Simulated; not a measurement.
# Hf: what a guessed cell relaxes into, part 2 of 2

Aim: relax a trial structure of Hf and see where it ends.

DFT PBE, scalar-relativistic, plane waves, PAW. Earlier steps stand in the parts before.

### 4 Full relaxation

The end of the coarse run is the new start.

Contents of input.yaml:

```yaml
crystal:
  lattice:
    - [2.9005557727, 0.0, 0.0]
    - [-1.4502778864, 2.5119549843, 0.0]
    - [0.0, 0.0, 23.8]
  atoms:
    - { symbol: Hf, position: [0.0, 0.0, 0.2941176471] }
  periodic: [true, true, false]
basis:
  ecutwfc: 420
kpoints:
  mp_grid: { grid: [24, 24, 1] }
hamiltonian:
  xc: pbe
scf:
  occupations: { method: gaussian, width: 0.1 }
output:
  forces: true
  stress: true
  eigenvalues: true
  write_density: true
  write_potential: true
  elf: true
  volumetric_format: npy
relax:
  adjacent_minimum: "off"
  f_tol: 0.01
  max_steps: 80
  cell: { stress_2d_tol: 0.02 }
```

Launch:

```
dft run input.yaml --threads 1 --pin off --max-ram 2048MiB --backend cpu --events-out ev --progress --plain --runs-dir out
```

Output, cut to the lines that bear on the results:

```text
Warning: RAYON_NUM_THREADS=1 ignored (pool sized by the plan → 1); use --threads N
[...]
Pseudopotentials: kind: paw
Pseudopotential: Hf, paw, valence charge 26, recommended cutoff 420 eV (normal), Hf.paw
Functional definition: PBE
[...]
Crystal: 1 atoms, lattice volume = 173.408 Å³
Basis set: ecut = 420 eV, 3367 PW (Γ), exchange–correlation on 40×40×320 points (8 copies of the dense FFT grid, shifted against one another)
[...]
--- Relaxed structure (2 steps of the walk, 2 accepted, 1 SCFs on fresh bases) ---
  F+E_penalty+E_count = -15719.23559629 eV   max|allowed force component| = 0.000e0 eV/Å   (the final SCF, on the basis selected at the relaxed cell)
  cell:  # Å, volume = 177.3635 Å³
    - [2.93344764092505, 2.919491156014297e-11, 0.0]
    - [-1.4667238204878086, 2.540440177698028, 0.0]
    - [0.0, 0.0, 23.8]
  atoms:
    - { symbol: Hf, position: [0.0, 0.0, 0.2941176471] }
```

Run time: 53 s. Hardware: 1 thread of Arm Neoverse V1, shared host; peak memory 0.49 GiB.

Relaxation path:

| step | energy from step 1 (eV/cell) | largest force component (eV/Å) | area (Å²) |
| --- | --- | --- | --- |
| 1 | 0.0000 | 0.0000 | 7.286 |
| 2 | -0.0058 | 0.0000 | 7.452 |
| 3 | -0.0060 | 0.0000 | 7.452 |

Step 1 is the start. The plane-wave basis is chosen anew at step 3, where the geometry repeats and the energy can jump.

|  | before | after |
| --- | --- | --- |
| a (Å) | 2.901 | 2.933 |
| b (Å) | 2.901 | 2.933 |
| γ (°) | 120.0 | 120.0 |
| area (Å²/atom) | 7.29 | 7.45 |
| thickness between outermost nuclei (Å) | 0.00 | 0.00 |
| shortest distance (Å) | 2.901 | 2.933 |
| layer group | p6/mmm (No. 80) | p6/mmm (No. 80) |

Density in a lattice plane of the grid's cell (edges 2.93 and 23.80 Å, at 0.000 of the third edge), which holds Hf.

Ten even steps from '0' (0.00 e/Å³) to '9' (31.65 e/Å³):
```
000000
000000
000000
000000
000000
000000
000000
000000
000000
000000
000000
000000
000000
930003
000000
000000
000000
000000
000000
000000
```
Columns run along the first of these edges and rows up along the second, over one cell in 6 and 20 even steps from the bottom left corner. Atoms in the plane (fractional): Hf at (0.00, 0.29).

ELF in the same plane.

Ten even steps from '0' (0.00) to '9' (0.80):
```
000000
000000
000000
000000
000000
000000
000000
000000
000000
000000
000000
000100
003630
993239
113631
001210
000000
000000
000000
000000
```
Columns run along the first of these edges and rows up along the second, over one cell in 6 and 20 even steps from the bottom left corner. Atoms in the plane (fractional): Hf at (0.00, 0.29).

Both are smooth fields of the valence electrons: close to the nuclei they are not physical.

Maxima of ELF outside the ion cores: 0.69 outside the outer layer, 2.0 Å from Hf.

### 5 A run with other settings

input.yaml: that of step 4 with these lines changed.

```diff
@@ -16,10 +16,7 @@
   occupations: { method: gaussian, width: 0.1 }
+  max_iter: 3
 output:
   forces: true
+  eigenvalues: true
   stress: true
-  eigenvalues: true
-  write_density: true
-  write_potential: true
-  elf: true
-  volumetric_format: npy
 relax:
```

Launch:

```
dft run input.yaml --threads 1 --pin off --max-ram 2048MiB --backend cpu --events-out ev --progress --plain --runs-dir out
```

Output:

```text
Warning: RAYON_NUM_THREADS=1 ignored (pool sized by the plan → 1); use --threads N
The last accepted step is kept in <dir> (removed where the run ends without a failure and the disk answers)
[... 8 set-up lines as earlier in the session ...]
Crystal: 1 atoms, lattice volume = 173.408 Å³
Basis set: ecut = 420 eV, 3367 PW (Γ), exchange–correlation on 40×40×320 points (8 copies of the dense FFT grid, shifted against one another)
Bands: 17, of which v1, the nominal top of the filled ones, is band 13 counted from 1 (12 counted from 0)
[... 1 set-up line as earlier in the session ...]
Space group: P6/mmm (ITA 191), of the structure as read, at distance tolerance 5.6e-5 Å
k-points: 61 of 576
[... 6 set-up lines as earlier in the session ...]
SCF iter   1: F=—  HF=-15719.226489 eV  |F-HF|=—  |Δ(HF+E_count)|=         —  Δρ=4.29e-3  dr2=1.79e-2  ethr=1.77e-3  ⟨swp⟩=9.3  Hψ=16003  notcnv=0
preconditioner: auto → LDOS  [metal: Δε(μ)=0.029 eV  Ē_g=12.401 eV  σ=0.100 eV  W_gap=0.16  n_scr=14 (ndim 8)  ℏωp=12.0 eV  f_vac=0.795  D(μ)=2.51/eV (n_scr^D=12)  β→1.0]
SCF iter   2: F=—  HF=-15719.229046 eV  |F-HF|=—  |Δ(HF+E_count)|=   2.56e-3  Δρ=1.04e-3  dr2=2.53e-3  ethr=6.88e-5  ⟨swp⟩=8.9  Hψ=8217  notcnv=0
SCF iter   3: F=—  HF=-15719.229590 eV  |F-HF|=—  |Δ(HF+E_count)|=   5.44e-4  Δρ=4.32e-4  dr2=3.08e-4  ethr=9.73e-6  ⟨swp⟩=7.2  Hψ=7369  notcnv=0
Error: did not converge after 3 iterations: dr2 = 3.08e-4 (threshold 1.00e-7), under the density mixer `msr1`, which `scf.mixing.algorithm: auto` chose by the deck's other keys (type `scf.mixing.algorithm: msr1` to keep it); raise `scf.max_iter`, which need not help a stalled SCF, or adjust the mixing (`scf.mixing`) or, under a smearing, its width (`scf.occupations.width`, in either direction: another width is another result); this SCF holds its density and magnetisation to the symmetry operations that it keeps, and cannot end on a state that breaks one of them: if the state sought breaks one, re-run with `crystal.symmetry.detect: false`, without `crystal.symmetry.time_reversal: true`, on a non-collinear deck whose state breaks time reversal, with `crystal.symmetry.time_reversal: false` beside it (there exact exchange or a DFT+U term alone can polarise the run; a magnetic state wants starting moments), where the deck allows it (that run may end on another state, and need not converge either); this run sums exchange and correlation on more points than the dense box has (`basis.xc_grid`), where a deck that converges on the dense box may not converge: try another level (where the key is left out runs that use forces, runs that use the stress, dielectric runs by a finite field, finite-displacement phonons, runs of phonons.displacement_patterns under a GGA or a meta-GGA, phonons by method: dfpt, dielectric runs by the response, runs on support functions, runs on PAW files under a meta-GGA or a hybrid on one, runs at kind: all_electron or under a hybrid on a GGA, runs under a text's formulas of a gradient, and runs on PAW files that evaluate rPW86 or Becke's exchange or LYP's correlation can take a finer level, which can go by the root key accuracy; a number is taken as typed), or, where it is served, `1`, the dense box, on which forces and the stress change with where the atoms sit on the grid; a lower level also moves a field's Born charges, by the response (dielectric, § Limitations, in the input reference) or by a finite field; under a meta-GGA, try another mixer (`scf.mixing.algorithm: anderson` or `broyden`); mind that the stability of the state on which such a run converges can go unchecked at the default of `scf.lower_state_search`; see `basis.xc_grid`, Limitations — the other mixer that `auto` picks from is left to try (`scf.mixing.algorithm: broyden`); it can need more iterations, either can converge an SCF that the other leaves open, and the two can end on different states; the input reference at `scf.mixing.algorithm` says more, and from which start to try it
```

It took 10 s on 1 thread of Arm Neoverse V1, shared host; peak memory 0.44 GiB.

Convergence of the two runs. The quantity is the density residual dr2, in eV.

| cycle | this run | step 4 |
| --- | --- | --- |
| 1 | 0.0179 | 0.0183 |
| 2 | 0.00253 | 0.00249 |
| 3 | 3.1e-4 | 2.3e-4 |
| 4 | - | 2.4e-5 |
| 5 | - | 5.1e-6 |
| 6 | - | 1.5e-6 |
| 7 | - | 2.8e-7 |
| 8 | - | 1.6e-8 |
| 9 | - | 5.8e-10 |

### 6 What went wrong

After 3 cycles the loop was ended unconverged. The density residual dr2 fell from 0.0179 to 3.1e-4 eV (threshold 1.0e-7) and was still falling. Its last energy is not a result.

Look at the input: scf.max_iter is 3. The cap on SCF cycles is too low for this system: the loop was cut off before the input and output densities agreed.

Fix: delete scf.max_iter (the default then holds).

### 7 What came out

The summary covers parts 1 to 2. Changes of volume or cell count from the first structure of part 1.

| quantity | value |
| --- | --- |
| symmetry at the end (tolerance 0.05 Å) | layer group p6/mmm (No. 80) |
| relaxed cell | a = 2.933 Å, b = 2.933 Å, γ = 120.0° |
| area | 7.45 Å²/atom |
| thickness between outermost nuclei | 0.00 Å |
| energy over the standard state | +2.13 eV/atom |
| gap on the mesh | none (metal) |

**Reading.** The layer group p6/mmm (No. 80) is kept, and the area per atom shrinks by 10.6 % from the first guess. It lies above the element's standard state, so it is metastable at best. No finished test with a distortion of lower symmetry is shown, so the end may be a saddle point. Spin-orbit coupling is left out for Hf.
